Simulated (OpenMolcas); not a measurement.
**O: a chain of runs**

We compute a series of 9 runs (ROHF/cc-pVTZ, CASSCF(6,4)/cc-pVTZ, CASPT2(6,4)/cc-pVTZ, CASPT2[IPEA 0](6,4)/cc-pVTZ, SC-NEVPT2(6,4)/cc-pVTZ, PC-NEVPT2(6,4)/cc-pVTZ, MC-PDFT[tPBE](6,4)/cc-pVTZ, MC-PDFT[ftPBE](6,4)/cc-pVTZ, and more) of O. 

The results are computed with OpenMolcas 26.06.

## 1. A single-point energy at ROHF/cc-pVTZ (run 1)

The input, mol.xyz:

```xyz
1

O      0.000000     0.000000     0.000000
```

The input, step1.inp:

```
>>> EXPORT MOLCAS_PRINT=2

&gateway
 baslib = $CurrDir
 coord = mol.xyz
 basis = cc-pVTZ
 group = NoSym

&seward

&scf
 uhf
 spin = 3
 prorbitals = 0

&rasscf
 fileorb = $Project.UnaOrb
 spin = 3
 nactel = 2 0 0
 inactive = 3
 ras2 = 2
 outorbitals = Canonical
 orblisting = Nothing
```

The basis set cc-pVTZ is read from a file made from the Basis Set Exchange's data (not shown).

Run with:

```
$ export MOLCAS_MEM=1860
$ pymolcas step1.inp > step1.log
```

Output:

```text
--- Start Module: gateway ---
[...]
--- Stop Module: gateway /rc=_RC_ALL_IS_WELL_ ---
[...]
      Basis functions           30
[...]
--- Start Module: scf ---
[...]
       Convergence after  21 Iterations
[...]
::    Total SCF energy                                -74.8117566196
[...]
      Total spin, S                                     1.0023981051
[...]
--- Stop Module: scf /rc=_RC_ALL_IS_WELL_ ---
[...]
--- Start Module: rasscf ---
[...]
      Number of active orbitals                  2
[...]
      Spin quantum number                      1.0
[...]
      Active orbitals                            2
[...]
      Number of CSFs                             1
[...]
      Number of root(s) required                 1
[...]
      Convergence after  7 iterations
[...]
      printout of CI-coefficients larger than  0.05 for root  1
      energy=     -74.805644
      conf/sym  11     Coeff  Weight
             1  uu   1.00000 1.00000
      Natural orbitals and occupation numbers for root  1
      sym 1:   1.000000   1.000000
      ************************************************************************************************************************
      *                                                    Final results                                                     *
[...]
::    RASSCF root number  1 Total energy:    -74.80564442
[...]
      Total electronic charge=    8.000000
      Total            charge=   -0.000000
[...]
      Dipole Moment (debye):
      Origin of the operator (angstrom)=    0.0000    0.0000    0.0000
                   X=  1.2336E-13               Y= -2.3991E-14               Z=  2.5172E-13           Total=  2.8135E-13
      Quadrupole Moment (debye*angstrom):
[...]
--- Stop Module: rasscf /rc=_RC_ALL_IS_WELL_ ---
[...]
```

It took 3.6 s on 1 thread of Intel Xeon Platinum 8259CL at 2.50GHz (Skylake/Cascade Lake), shared host; peak memory 0.37 GiB.

## 2. The O atom: a single-point energy at CASSCF(6,4)/cc-pVTZ (run 2)

mol.xyz is that of step 1.

The input, step2.input:

```
* O CASSCF
&GATEWAY
BASLIB=$CurrDir
COORD=mol.xyz
BASIS=cc-pVTZ
GROUP=NoSym
&SEWARD
&RASSCF
FILEORB=$CurrDir/step1.RasOrb
SPIN=3
NACTEL=6 0 0
INACTIVE=1
RAS2=4
ORBLISTING=Nothing
```

The basis set cc-pVTZ is read from a file made from the Basis Set Exchange's data (not shown).

Run the same way, it converges to -74.80564 Eh (log not shown).

Runs 3 to 8 aren't shown in full; the table further down has their settings and results.

## 3. The O atom: a single-point energy at MRCI(6,4)/cc-pVTZ (run 9)

mol.xyz is that of step 2.

The input, step9.inp:

```
&GATEWAY
 BasLib=$CurrDir
 Coord=mol.xyz
 Basis=cc-pVTZ
 Group=NoSym

&SEWARD

&RASSCF
 FileOrb=$CurrDir/step2.RasOrb
 Spin=3
 Nactel=6 0 0
 Inactive=1
 Ras2=4
 OrbListing=Nothing

&MOTRA
 LumOrb
 Frozen=1

&GUGA
 Electrons=6
 Spin=3
 Inactive=0
 Active=4
 CIAll=1

&MRCI
 SDCI
```

The basis set cc-pVTZ is read from a file made from the Basis Set Exchange's data (not shown).

Run the same way, it converges to -74.96873 Eh (log not shown).

## 4. The series

| run | level | active rule | inactive | energy (Eh) | dipole moment (D) of the reference | wall time |
| --- | --- | --- | --- | --- | --- | --- |
| 1 | ROHF/cc-pVTZ | – | – | -74.805644 | 0.00 | 3.6 s |
| 2 | CASSCF(6,4)/cc-pVTZ | full valence | 1 | -74.805644 | 0.00 | 2.3 s |
| 3 | CASPT2(6,4)/cc-pVTZ | full valence | 1 | -74.959608 | 0.00 | 2.4 s |
| 4 | CASPT2[IPEA 0](6,4)/cc-pVTZ | full valence | 1 | -74.964595 | 0.00 | 2.4 s |
| 5 | SC-NEVPT2(6,4)/cc-pVTZ | full valence | 1 | -74.944490 | 0.00 | 2.4 s |
| 6 | PC-NEVPT2(6,4)/cc-pVTZ | full valence | 1 | -74.944758 | 0.00 | 2.4 s |
| 7 | MC-PDFT[tPBE](6,4)/cc-pVTZ | full valence | 1 | -74.990108 | 0.00 | 2.6 s |
| 8 | MC-PDFT[ftPBE](6,4)/cc-pVTZ | full valence | 1 | -75.014211 | 0.00 | 2.6 s |
| 9 | MRCI(6,4)/cc-pVTZ | full valence | 1 | -74.968729 | 0.00 | 2.7 s |

## 5. Outcome

```
                                     quantity         value
                  O atom, run 9: total energy  -74.96873 Eh
O atom, run 9: dipole moment (CASSCF density)        0.00 D
```

In words: Below the ROHF energy at the same shape and in the same basis (cc-pVTZ): CASSCF(6,4) +0.0 mEh; CASPT2(6,4) -154.0 mEh; CASPT2[IPEA 0](6,4) -159.0 mEh; SC-NEVPT2(6,4) -138.8 mEh; PC-NEVPT2(6,4) -139.1 mEh; MRCI(6,4) -163.1 mEh. Active-space methods hold only the correlation inside their space unless a perturbation or CI step follows. All runs together took 23 s, the longest 3.6 s.
